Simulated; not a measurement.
# Ta3H8: a closer look at a trial structure, part 2 of 3

This session takes a relaxed cell of Ta3H8 and sets out to see whether it has a gap, which orbitals make up the states near it and how charge is shared, tighten the relaxation and compute its phonons.

DFT PBE, scalar-relativistic, plane waves, PAW.

**4. Relaxing to 0.001 eV/Å, on the response runs' mesh and smearing**

File input.yaml:

```yaml
crystal:
  lattice:
    - [4.3975279878, 0.0, 0.0]
    - [0.0, 4.3975279878, 0.0]
    - [0.0, 0.0, 4.3975279878]
  atoms:
    - { symbol: Ta, position: [0.5, 0.0, 0.0] }
    - { symbol: Ta, position: [0.0, 0.5, 0.0] }
    - { symbol: Ta, position: [0.0, 0.0, 0.5] }
    - { symbol: H, position: [0.7328214342, 0.7328214342, 0.7328214342] }
    - { symbol: H, position: [0.2671785658, 0.2671785658, 0.7328214342] }
    - { symbol: H, position: [0.2671785658, 0.7328214342, 0.2671785658] }
    - { symbol: H, position: [0.7328214342, 0.2671785658, 0.2671785658] }
    - { symbol: H, position: [0.7328214342, 0.7328214342, 0.2671785658] }
    - { symbol: H, position: [0.2671785658, 0.2671785658, 0.2671785658] }
    - { symbol: H, position: [0.7328214342, 0.2671785658, 0.7328214342] }
    - { symbol: H, position: [0.2671785658, 0.7328214342, 0.7328214342] }
basis:
  ecutwfc: 420
kpoints:
  mp_grid: { grid: [8, 8, 8] }
hamiltonian:
  xc: pbe
scf:
  occupations: { method: fermi_dirac, width: 0.15 }
output:
  forces: true
  stress: true
  eigenvalues: true
relax:
  adjacent_minimum: "off"
  f_tol: 0.001
  max_steps: 60
  cell: { stress_tol: 0.01 }
```

Command:

```sh
dft run input.yaml --threads 1 --pin off --max-ram 2048MiB --backend cpu --events-out ev --progress --plain --runs-dir out
```

The log of the run:

```text
Warning: RAYON_NUM_THREADS=1 ignored (pool sized by the plan → 1); use --threads N
band count auto-derived: 36 (N_el = 47.0; filled up to band 24; 35 by the electrons, moments and atoms)
Engine: dft, aarch64-unknown-linux-gnu
Pseudopotentials: kind: paw
Pseudopotential: Ta, paw, valence charge 13, recommended cutoff 420 eV (normal), Ta.paw
Pseudopotential: H, paw, valence charge 1, recommended cutoff 420 eV (normal), H.paw
Functional definition: PBE
  parameter kappa = 0.804
  parameter beta = 0.06672455060314922
  exchange = pbe_x(kappa = kappa, mu = beta*pi^2/3)
  correlation = pbe_c(beta = beta)
Crystal: 11 atoms, lattice volume = 85.041 Å³
Basis set: ecut = 420 eV, 1647 PW (Γ), exchange–correlation on 60×60×60 points (8 copies of the dense FFT grid, shifted against one another)
Bands: 36, of which v1, the nominal top of the filled ones, is band 24 counted from 1 (23 counted from 0)
Symmetry: 48 space group operations
Space group: Pm-3m (ITA 221), of the structure as read, at distance tolerance 4.4e-5 Å
k-points: 35 of 512
Non-local potential: Ta, projectors of the file, l = 0: 3, l = 1: 2, l = 2: 2, l = 3: 1
Non-local potential: H, projectors of the file, l = 0: 2, l = 1: 1
PAW form: soft (Blöchl's): semilocal exchange-correlation on the pseudo side does not see the compensation charge
PAW one-centre angular grid: Ta, 590 points (default); XC on 64 Gauss nodes
PAW one-centre angular grid: H, 110 points (default); XC on 64 Gauss nodes
Initial density: superposition of atomic densities (neutral atoms: chi_scale 0, normalization atom), corrected by the library's trained network
Initial wavefunctions: pseudopotential atomic-orbital guess
Functional: x = pbe(κ = 0.804, μ = 0.2195149727645171), c = pbe(β = 0.06672455060314922)
SCF iter   1: F=—  HF=-29924.992760 eV  |F-HF|=—  |Δ(HF+E_count)|=         —  Δρ=7.37e-3  dr2=3.12e-2  ethr=1.77e-3  ⟨swp⟩=5.5  Hψ=5474  notcnv=0  defer=3
preconditioner: auto → Kerker (q_TF=auto, 2.472 Å⁻¹)  [metal: Δε(μ)=0.030 eV  Ē_g=8.799 eV  σ=0.150 eV  W_gap=0.05  n_scr=18 (ndim 8)  ℏωp=19.3 eV  f_vac=0.005  D(μ)=2.84/eV (n_scr^D=18)]
SCF iter   2: F=—  HF=-29924.991584 eV  |F-HF|=—  |Δ(HF+E_count)|=   1.18e-3  Δρ=4.40e-3  dr2=1.26e-2  ethr=6.63e-5  ⟨swp⟩=1.0  Hψ=1540  notcnv=0  defer=3
SCF iter   3: F=—  HF=-29924.990086 eV  |F-HF|=—  |Δ(HF+E_count)|=   1.50e-3  Δρ=4.79e-4  dr2=2.03e-4  ethr=2.68e-5  ⟨swp⟩=2.2  Hψ=1545  notcnv=0  defer=3
SCF iter   4: F=—  HF=-29924.990112 eV  |F-HF|=—  |Δ(HF+E_count)|=   2.58e-5  Δρ=1.19e-4  dr2=1.34e-5  ethr=4.32e-7  ⟨swp⟩=2.2  Hψ=1729  notcnv=0  defer=3
SCF iter   5: F=—  HF=-29924.990176 eV  |F-HF|=—  |Δ(HF+E_count)|=   6.45e-5  Δρ=3.16e-5  dr2=8.78e-7  ethr=2.86e-8  ⟨swp⟩=2.1  Hψ=1626  notcnv=0  defer=3
SCF iter   6: F=-29924.990177 eV  HF=-29924.990177 eV  |F-HF|=4.42e-8  |Δ(HF+E_count)|=   1.12e-6  Δρ=6.21e-6  dr2=7.08e-8  ethr=2.13e-10  ⟨swp⟩=9.8  Hψ=5196  notcnv=0
SCF 1 converged in 6 iterations: F = -29924.990177 eV  dr2 = 7.08e-8
relax step   1: F+E_penalty+E_count = -29924.99017724 eV  Δ(F+E_penalty+E_count) = +0.000e0 eV  max|allowed force component| = 4.305e-3 eV/Å  Δτ_max = 0.0000 Å  P = +0.236 GPa  Ω = 85.041 Å³  (6 SCF iters, dr2 threshold 1.00e-7 eV, accepted)
Crystal: 11 atoms, lattice volume = 85.332 Å³
Basis set: ecut = 420 eV, 1743 PW (Γ), exchange–correlation on 60×60×60 points (8 copies of the dense FFT grid, shifted against one another)
Initial density: handed on by an earlier stage of this run
Initial wavefunctions: those handed on with the density
iter 1 solved again at ethr=2.21e-7 eV; its pass at ethr=3.10e-3 eV (dr2=1.04e-4 eV) is discarded
SCF iter   1: F=—  HF=-29924.989557 eV  |F-HF|=—  |Δ(HF+E_count)|=         —  Δρ=3.80e-4  dr2=9.39e-5  ethr=2.21e-7  ⟨swp⟩=2.0  Hψ=5173  notcnv=0
preconditioner: auto → Kerker (q_TF=auto, 2.470 Å⁻¹)  [metal: Δε(μ)=0.069 eV  Ē_g=8.774 eV  σ=0.150 eV  W_gap=0.11  n_scr=18 (ndim 8)  ℏωp=19.3 eV  f_vac=0.006  D(μ)=2.82/eV (n_scr^D=18)]
SCF iter   2: F=—  HF=-29924.989597 eV  |F-HF|=—  |Δ(HF+E_count)|=   4.06e-5  Δρ=2.27e-4  dr2=3.91e-5  ethr=2.00e-7  ⟨swp⟩=1.0  Hψ=1260  notcnv=0
SCF iter   3: F=—  HF=-29924.989585 eV  |F-HF|=—  |Δ(HF+E_count)|=   1.17e-5  Δρ=3.28e-5  dr2=2.27e-6  ethr=8.32e-8  ⟨swp⟩=2.0  Hψ=1458  notcnv=0
SCF iter   4: F=—  HF=-29924.989586 eV  |F-HF|=—  |Δ(HF+E_count)|=   4.11e-7  Δρ=1.55e-5  dr2=2.23e-7  ethr=4.83e-9  ⟨swp⟩=2.0  Hψ=1606  notcnv=0
iter 5 did not close the SCF: its close was put off for the readings that it lacked (scf_convergence_deferred on its scf_iter line)
SCF iter   5: F=-29924.989586 eV  HF=-29924.989586 eV  |F-HF|=1.28e-8  |Δ(HF+E_count)|=   5.77e-8  Δρ=3.73e-6  dr2=1.47e-8  ethr=4.75e-10  ⟨swp⟩=2.0  Hψ=1717  notcnv=0
SCF iter   6: F=-29924.989586 eV  HF=-29924.989586 eV  |F-HF|=1.15e-9  |Δ(HF+E_count)|=   1.60e-8  Δρ=1.06e-6  dr2=9.91e-10  ethr=3.13e-11  ⟨swp⟩=2.4  Hψ=3845  notcnv=0
SCF 2 converged in 6 iterations: F = -29924.989586 eV  dr2 = 9.91e-10
relax step   2: F+E_penalty+E_count = -29924.98958591 eV  Δ(F+E_penalty+E_count) = +5.913e-4 eV  max|allowed force component| = 3.636e-3 eV/Å  Δτ_max = 0.0004 Å  P = -0.377 GPa  Ω = 85.332 Å³  energy of the carried Pulay correction = -4.633e-4 eV  (6 SCF iters, dr2 threshold 1.39e-7 eV, rejected (line search))
Crystal: 11 atoms, lattice volume = 85.107 Å³
iter 1 solved again at ethr=9.92e-8 eV; its pass at ethr=3.10e-3 eV (dr2=4.66e-5 eV) is discarded
SCF iter   1: F=—  HF=-29924.990095 eV  |F-HF|=—  |Δ(HF+E_count)|=         —  Δρ=2.84e-4  dr2=4.11e-5  ethr=9.92e-8  ⟨swp⟩=2.5  Hψ=5217  notcnv=0
preconditioner: auto → Kerker (q_TF=auto, 2.471 Å⁻¹)  [metal: Δε(μ)=0.072 eV  Ē_g=8.793 eV  σ=0.150 eV  W_gap=0.12  n_scr=18 (ndim 8)  ℏωp=19.3 eV  f_vac=0.006  D(μ)=2.81/eV (n_scr^D=18)]
SCF iter   2: F=—  HF=-29924.990153 eV  |F-HF|=—  |Δ(HF+E_count)|=   5.81e-5  Δρ=1.69e-4  dr2=1.65e-5  ethr=8.75e-8  ⟨swp⟩=1.0  Hψ=1260  notcnv=0
SCF iter   3: F=—  HF=-29924.990155 eV  |F-HF|=—  |Δ(HF+E_count)|=   2.46e-6  Δρ=2.37e-5  dr2=1.05e-6  ethr=3.52e-8  ⟨swp⟩=2.1  Hψ=1419  notcnv=0
SCF iter   4: F=—  HF=-29924.990152 eV  |F-HF|=—  |Δ(HF+E_count)|=   3.23e-6  Δρ=7.95e-6  dr2=1.07e-7  ethr=2.23e-9  ⟨swp⟩=2.0  Hψ=1619  notcnv=0
SCF iter   5: F=—  HF=-29924.990152 eV  |F-HF|=—  |Δ(HF+E_count)|=   2.81e-8  Δρ=2.99e-6  dr2=1.16e-8  ethr=2.28e-10  ⟨swp⟩=2.0  Hψ=1655  notcnv=0
SCF iter   6: F=—  HF=-29924.990152 eV  |F-HF|=—  |Δ(HF+E_count)|=   2.30e-9  Δρ=6.82e-7  dr2=3.60e-10  ethr=2.47e-11  ⟨swp⟩=2.0  Hψ=1723  notcnv=0
SCF iter   7: F=—  HF=-29924.990152 eV  |F-HF|=—  |Δ(HF+E_count)|=  1.06e-10  Δρ=1.59e-7  dr2=2.63e-11  ethr=1.00e-12  ⟨swp⟩=2.2  Hψ=1665  notcnv=0
SCF iter   8: F=-29924.990152 eV  HF=-29924.990152 eV  |F-HF|=2.18e-11  |Δ(HF+E_count)|=  2.55e-11  Δρ=2.20e-8  dr2=4.47e-13  ethr=1.00e-12  ⟨swp⟩=5.9  Hψ=4693  notcnv=0
SCF 3 converged in 8 iterations: F = -29924.990152 eV  dr2 = 4.47e-13
relax step   3: F+E_penalty+E_count = -29924.99015194 eV  Δ(F+E_penalty+E_count) = +2.530e-5 eV  max|allowed force component| = 1.904e-3 eV/Å  Δτ_max = 0.0018 Å  P = +0.005 GPa  Ω = 85.107 Å³  energy of the carried Pulay correction = -1.058e-4 eV  (8 SCF iters, accepted)
Crystal: 11 atoms, lattice volume = 85.169 Å³
iter 1 solved again at ethr=2.90e-8 eV; its pass at ethr=3.10e-3 eV (dr2=1.36e-5 eV) is discarded
SCF iter   1: F=—  HF=-29924.990001 eV  |F-HF|=—  |Δ(HF+E_count)|=         —  Δρ=1.77e-4  dr2=1.34e-5  ethr=2.90e-8  ⟨swp⟩=2.0  Hψ=5167  notcnv=0
preconditioner: auto → Kerker (q_TF=auto, 2.471 Å⁻¹)  [metal: Δε(μ)=0.070 eV  Ē_g=8.790 eV  σ=0.150 eV  W_gap=0.12  n_scr=18 (ndim 8)  ℏωp=19.3 eV  f_vac=0.006  D(μ)=2.81/eV (n_scr^D=18)]
SCF iter   2: F=—  HF=-29924.990062 eV  |F-HF|=—  |Δ(HF+E_count)|=   6.07e-5  Δρ=1.04e-4  dr2=4.82e-6  ethr=2.85e-8  ⟨swp⟩=1.0  Hψ=1260  notcnv=0
SCF iter   3: F=—  HF=-29924.990061 eV  |F-HF|=—  |Δ(HF+E_count)|=   7.25e-7  Δρ=8.60e-6  dr2=4.78e-8  ethr=1.03e-8  ⟨swp⟩=2.1  Hψ=1440  notcnv=0
SCF iter   4: F=—  HF=-29924.990061 eV  |F-HF|=—  |Δ(HF+E_count)|=   3.54e-7  Δρ=1.94e-6  dr2=4.22e-9  ethr=1.02e-10  ⟨swp⟩=2.0  Hψ=1697  notcnv=0
SCF iter   5: F=—  HF=-29924.990061 eV  |F-HF|=—  |Δ(HF+E_count)|=   1.23e-8  Δρ=7.27e-7  dr2=1.05e-9  ethr=8.98e-12  ⟨swp⟩=2.0  Hψ=1701  notcnv=0
SCF iter   6: F=-29924.990061 eV  HF=-29924.990061 eV  |F-HF|=2.18e-11  |Δ(HF+E_count)|=  5.28e-10  Δρ=2.35e-7  dr2=7.73e-11  ethr=1.00e-12  ⟨swp⟩=3.1  Hψ=4263  notcnv=0
SCF 4 converged in 6 iterations: F = -29924.990061 eV  dr2 = 7.73e-11
relax step   4: F+E_penalty+E_count = -29924.99006069 eV  Δ(F+E_penalty+E_count) = +9.124e-5 eV  max|allowed force component| = 6.781e-4 eV/Å  Δτ_max = 0.0016 Å  P = -0.038 GPa  Ω = 85.169 Å³  energy of the carried Pulay correction = -2.039e-4 eV  (6 SCF iters, dr2 threshold 2.27e-10 eV, accepted)
Crystal: 11 atoms, lattice volume = 85.135 Å³
iter 1 solved again at ethr=4.37e-9 eV; its pass at ethr=3.10e-3 eV (dr2=2.05e-6 eV) is discarded
SCF iter   1: F=—  HF=-29924.990062 eV  |F-HF|=—  |Δ(HF+E_count)|=         —  Δρ=6.82e-5  dr2=1.94e-6  ethr=4.37e-9  ⟨swp⟩=2.1  Hψ=5168  notcnv=0
preconditioner: auto → Kerker (q_TF=auto, 2.471 Å⁻¹)  [metal: Δε(μ)=0.071 eV  Ē_g=8.792 eV  σ=0.150 eV  W_gap=0.12  n_scr=18 (ndim 8)  ℏωp=19.3 eV  f_vac=0.006  D(μ)=2.81/eV (n_scr^D=18)]
SCF iter   2: F=—  HF=-29924.990120 eV  |F-HF|=—  |Δ(HF+E_count)|=   5.81e-5  Δρ=4.01e-5  dr2=7.03e-7  ethr=4.14e-9  ⟨swp⟩=1.0  Hψ=1260  notcnv=0
SCF iter   3: F=—  HF=-29924.990121 eV  |F-HF|=—  |Δ(HF+E_count)|=   1.50e-7  Δρ=3.93e-6  dr2=1.60e-8  ethr=1.50e-9  ⟨swp⟩=2.0  Hψ=1364  notcnv=0
iter 4 did not close the SCF: its close was put off for the readings that it lacked (scf_convergence_deferred on its scf_iter line)
SCF iter   4: F=-29924.990121 eV  HF=-29924.990121 eV  |F-HF|=1.48e-9  |Δ(HF+E_count)|=   2.75e-8  Δρ=9.93e-7  dr2=1.76e-9  ethr=3.41e-11  ⟨swp⟩=2.0  Hψ=1659  notcnv=0
iter 5 did not close the SCF: its close was put off for the readings that it lacked (scf_convergence_deferred on its scf_iter line)
SCF iter   5: F=-29924.990121 eV  HF=-29924.990121 eV  |F-HF|=2.18e-11  |Δ(HF+E_count)|=   2.15e-9  Δρ=4.53e-7  dr2=3.56e-10  ethr=3.75e-12  ⟨swp⟩=2.0  Hψ=1688  notcnv=0
SCF iter   6: F=-29924.990121 eV  HF=-29924.990121 eV  |F-HF|=7.28e-12  |Δ(HF+E_count)|=  9.46e-11  Δρ=1.24e-7  dr2=1.08e-11  ethr=1.00e-12  ⟨swp⟩=2.0  Hψ=3469  notcnv=0
SCF 5 converged in 6 iterations: F = -29924.990121 eV  dr2 = 1.08e-11
relax step   5: F+E_penalty+E_count = -29924.99012061 eV  Δ(F+E_penalty+E_count) = -5.992e-5 eV  max|allowed force component| = 2.150e-6 eV/Å  Δτ_max = 0.0006 Å  P = -0.000 GPa  Ω = 85.135 Å³  energy of the carried Pulay correction = -1.506e-4 eV  (6 SCF iters, dr2 threshold 3.61e-9 eV, accepted)
Initial wavefunctions: pseudopotential atomic-orbital guess (no wavefunctions were taken with the density)
iter 1 solved again at ethr=1.91e-8 eV; its pass at ethr=3.10e-3 eV (dr2=8.98e-6 eV) is discarded
SCF iter   1: F=—  HF=-29924.990050 eV  |F-HF|=—  |Δ(HF+E_count)|=         —  Δρ=1.67e-4  dr2=4.90e-7  ethr=1.91e-8  ⟨swp⟩=4.0  Hψ=9082  notcnv=0
SCF iter   2: F=—  HF=-29924.990224 eV  |F-HF|=—  |Δ(HF+E_count)|=   1.73e-4  Δρ=8.47e-5  dr2=1.26e-7  ethr=1.04e-9  ⟨swp⟩=2.0  Hψ=1400  notcnv=0
SCF iter   3: F=—  HF=-29924.990271 eV  |F-HF|=—  |Δ(HF+E_count)|=   4.77e-5  Δρ=3.48e-7  dr2=3.12e-11  ethr=2.68e-10  ⟨swp⟩=2.0  Hψ=1556  notcnv=0
SCF iter   4: F=—  HF=-29924.990271 eV  |F-HF|=—  |Δ(HF+E_count)|=  7.64e-10  Δρ=1.39e-7  dr2=1.22e-11  ethr=1.00e-12  ⟨swp⟩=2.0  Hψ=1730  notcnv=0
iter 5 did not close the SCF: its close was put off for the readings that it lacked (scf_convergence_deferred on its scf_iter line)
SCF iter   5: F=-29924.990271 eV  HF=-29924.990271 eV  |F-HF|=3.64e-12  |Δ(HF+E_count)|=  1.67e-10  Δρ=3.63e-8  dr2=1.99e-12  ethr=1.00e-12  ⟨swp⟩=2.0  Hψ=1442  notcnv=0
iter 6 did not close the SCF: its close was put off for the readings that it lacked (scf_convergence_deferred on its scf_iter line)
SCF iter   6: F=-29924.990271 eV  HF=-29924.990271 eV  |F-HF|=3.64e-12  |Δ(HF+E_count)|=    0.00e0  Δρ=1.75e-8  dr2=3.63e-13  ethr=1.00e-12  ⟨swp⟩=1.0  Hψ=1260  notcnv=0
iter 7 did not close the SCF: its close was put off for the readings that it lacked (scf_convergence_deferred on its scf_iter line)
SCF iter   7: F=-29924.990271 eV  HF=-29924.990271 eV  |F-HF|=0.00e0  |Δ(HF+E_count)|=  1.09e-11  Δρ=3.38e-9  dr2=7.60e-15  ethr=1.00e-12  ⟨swp⟩=1.0  Hψ=1260  notcnv=0
iter 8 did not close the SCF: its close was put off for the readings that it lacked (scf_convergence_deferred on its scf_iter line)
SCF iter   8: F=-29924.990271 eV  HF=-29924.990271 eV  |F-HF|=3.64e-12  |Δ(HF+E_count)|=  7.28e-12  Δρ=7.28e-10  dr2=8.24e-16  ethr=1.00e-12  ⟨swp⟩=1.0  Hψ=1260  notcnv=0
SCF iter   9: F=-29924.990271 eV  HF=-29924.990271 eV  |F-HF|=1.46e-11  |Δ(HF+E_count)|=  1.46e-11  Δρ=2.43e-10  dr2=1.21e-16  ethr=1.00e-12  ⟨swp⟩=2.3  Hψ=3228  notcnv=0
SCF 6 converged in 9 iterations: F = -29924.990271 eV  dr2 = 1.21e-16
relax step   6: F+E_penalty+E_count = -29924.99027131 eV  Δ(F+E_penalty+E_count) = -1.507e-4 eV  max|allowed force component| = 5.845e-6 eV/Å  Δτ_max = 0.0000 Å  P = +0.001 GPa  Ω = 85.135 Å³  stress off target by 1.11e-3 GPa  SCF on the basis re-selected at this cell (its energy is not comparable with the rows above)  (9 SCF iters)
basis re-selected at this cell: Δ(F+E_penalty+E_count) = -1.507e-4 eV, ΔP = +0.001 GPa vs the last step (what re-selecting the basis moved, of the pressure what is left beyond the Pulay correction that the steps carried, after the strain that the cell walked since its last selection, with what the two solves' SCF thresholds leave and, on support functions, any second-order correction that the steps lacked; it is no measure of the basis error at this ecutwfc). This SCF's stress stands 1.11e-3 GPa from its target on what of the cell is left free (relax.cell.stress_tol is 1.00e-2 GPa) and its largest allowed force component is 5.85e-6 eV/Å (relax.f_tol is 1.00e-3 eV/Å): within both
SCF converged after 9 iterations
Free energy (F): -29924.990271 eV
Harris-Foulkes:  -29924.990271 eV  (|F-HF|=1.46e-11)
Internal energy: -29924.775063 eV  (E = F + TS)
E sigma→0 (E₀):  -29924.882667 eV
Entropy (-TS):   -0.215208 eV (-19.564 meV/atom)
Fermi energy:    13.241943 eV
--- Per-component energies (eV) ---
  E_band       = -539.958622
  E_kinetic    = 1211.376391
  E_local      = -2497.378082  (includes V_loc(G=0)·N_el)
  E_nonlocal   = 53.981467
  E_hartree    = 872.957208
  E_xc         = -729.714962
  E_vxc        = -708.510719  (∫ρ·V_xc dr)
  E_paw        = -25194.519593  (= ΣΔE_a)
  E_vpaw       = -345.332003  (= ΣTr[D̂ρ^β])
  E_aug_tail   = -0.010092  (compensation charges beyond the density's cutoff)
  E_ewald      = -3641.467401
  E_smearing   = -0.215208  (= −TS)
  E_closure    = 0.000000  (closes the sum)
  Σ components = -29924.990271   (vs F -29924.990271, Δ=0.00e0)
--- Forces (eV/Å), atoms counted from 1 ---
  atom   1  Ta    -0.00000000    -0.00000000     0.00000000
  atom   2  Ta    -0.00000000     0.00000000    -0.00000000
  atom   3  Ta     0.00000000    -0.00000000     0.00000000
  atom   4  H      0.00000585     0.00000585     0.00000585
  atom   5  H     -0.00000585    -0.00000585     0.00000585
  atom   6  H     -0.00000585     0.00000585    -0.00000585
  atom   7  H      0.00000585    -0.00000585    -0.00000585
  atom   8  H      0.00000585     0.00000585    -0.00000585
  atom   9  H     -0.00000585    -0.00000585    -0.00000585
  atom  10  H      0.00000585    -0.00000585     0.00000585
  atom  11  H     -0.00000585     0.00000585     0.00000585
  max |Σ_I F_I| component: 2.17e-19 eV/Å
--- Stress (GPa, compression-positive) ---
        0.001114      -0.000000      -0.000000
       -0.000000       0.001114      -0.000000
       -0.000000      -0.000000       0.001114
  P = ⅓ Tr σ = 0.0011 GPa (0.011 kbar)
--- Band table (eV; the first three rows and the last of 35) ---
  k-point 0: bands = ["-55.4138", "-55.3595", "-55.3595", "-22.2307", "-22.2307", "-22.2307", "-21.8520", "-21.8520", "-21.8520", "-21.7108", "-21.7108", "-21.7108", "1.6805", "6.4138", "6.4138", "6.4138", "8.2507", "8.2507", "8.2507", "8.2572", "9.7012", "9.7012", "13.2999", "13.2999", "13.2999", "13.5013", "15.8993", "15.8993", "17.2356", "17.4016", "17.4016", "17.4016", "20.4344", "20.6548", "20.6548", "20.6548"]
  k-point 1: bands = ["-55.4119", "-55.3613", "-55.3594", "-22.2193", "-22.2193", "-22.2129", "-21.8566", "-21.8566", "-21.8530", "-21.7327", "-21.7184", "-21.7184", "1.8351", "6.4359", "6.4359", "6.5135", "7.4717", "8.2120", "8.2120", "8.5403", "9.8747", "10.1973", "11.9174", "13.3930", "13.3930", "15.0221", "15.5735", "15.8876", "16.8681", "17.1243", "17.1243", "17.4030", "19.2350", "20.5734", "20.8083", "20.8083"]
  k-point 2: bands = ["-55.4068", "-55.3664", "-55.3594", "-22.1887", "-22.1887", "-22.1612", "-21.8719", "-21.8719", "-21.8555", "-21.7939", "-21.7356", "-21.7356", "2.2871", "6.3313", "6.4892", "6.4892", "6.8016", "8.1235", "8.1235", "8.9158", "10.3744", "10.6243", "10.9714", "13.5957", "13.5957", "14.6953", "15.5675", "16.1855", "16.6917", "16.6917", "16.7204", "17.4063", "18.1630", "20.1704", "20.1704", "20.2095"]
  k-point 34: bands = ["-55.3774", "-55.3774", "-55.3774", "-22.4211", "-22.1351", "-22.1351", "-22.1351", "-21.7650", "-21.7650", "-21.6901", "-21.6901", "-21.6901", "4.5881", "5.0776", "5.0776", "5.0776", "8.1308", "8.1308", "8.1308", "8.8759", "12.1237", "12.1237", "12.1237", "13.4289", "13.4289", "13.4289", "14.4749", "14.4749", "17.0414", "17.0414", "17.0414", "18.4518", "19.0831", "19.0831", "19.0831", "19.4537"]
--- Relaxed structure (5 steps of the walk, 4 accepted, 1 SCFs on fresh bases) ---
  F+E_penalty+E_count = -29924.99027131 eV   max|allowed force component| = 5.845e-6 eV/Å   (the final SCF, on the basis selected at the relaxed cell)
  cell:  # Å, volume = 85.1353 Å³
    - [4.399161449021378, 1.2839532962581572e-34, 1.1234591342258874e-34]
    - [0.0, 4.399161449021378, 0.0]
    - [1.1234591342258874e-34, 0.0, 4.399161449021378]
  atoms:
    - { symbol: Ta, position: [0.5, 3.5861541897452506e-20, 2.2413463685907816e-21] }
    - { symbol: Ta, position: [-6.7240391057723404e-21, 0.5, 2.2413463685907816e-21] }
    - { symbol: Ta, position: [-6.724039105772341e-21, 3.5861541897452494e-20, 0.5] }
    - { symbol: H, position: [0.7327149140109743, 0.7327149140109743, 0.7327149140109743] }
    - { symbol: H, position: [0.2672850859890256, 0.2672850859890256, 0.7327149140109743] }
    - { symbol: H, position: [0.2672850859890256, 0.7327149140109743, 0.2672850859890256] }
    - { symbol: H, position: [0.7327149140109743, 0.2672850859890256, 0.2672850859890256] }
    - { symbol: H, position: [0.7327149140109743, 0.7327149140109743, 0.2672850859890256] }
    - { symbol: H, position: [0.2672850859890256, 0.2672850859890256, 0.2672850859890256] }
    - { symbol: H, position: [0.7327149140109743, 0.2672850859890256, 0.7327149140109743] }
    - { symbol: H, position: [0.2672850859890256, 0.7327149140109743, 0.7327149140109743] }
```

Wall time 41 s (1 thread of Arm Neoverse V1, shared host); peak memory 0.38 GiB.

The steps of the relaxation:

| step | E - E(step 1) (eV/cell) | largest force component (eV/Å) | pressure (GPa) | volume (Å³) |
| --- | --- | --- | --- | --- |
| 1 | 0.0000 | 0.0043 | 0.24 | 85.04 |
| 2 | 0.0006 | 0.0036 | -0.38 | 85.33 |
| 3 | 0.0000 | 0.0019 | 0.00 | 85.11 |
| 4 | 0.0001 | 0.0007 | -0.04 | 85.17 |
| 5 | 0.0001 | 0.0000 | 0.00 | 85.14 |
| 6 | -0.0001 | 0.0000 | 0.00 | 85.14 |

Step 1 is the start. Step 6 repeats the geometry before it on a plane-wave basis chosen anew for that cell, so its energy need not be comparable with the rows above. Step 2 was tried and not accepted.

|  | before | after | change |
| --- | --- | --- | --- |
| a (Å) | 4.398 | 4.399 | 0.0 % |
| b (Å) | 4.398 | 4.399 | 0.0 % |
| c (Å) | 4.398 | 4.399 | 0.0 % |
| volume (Å³/atom) | 7.73 | 7.74 | +0.1 % |
| shortest distance (Å) | 1.952 | 1.953 | +0.1 % |
| space group (0.01 Å) | Pm-3m | Pm-3m | same |

Forces and stress were held to the start's 48 operations: a distortion of lower symmetry was not tested.

(Part 2 of 3 ends here.)
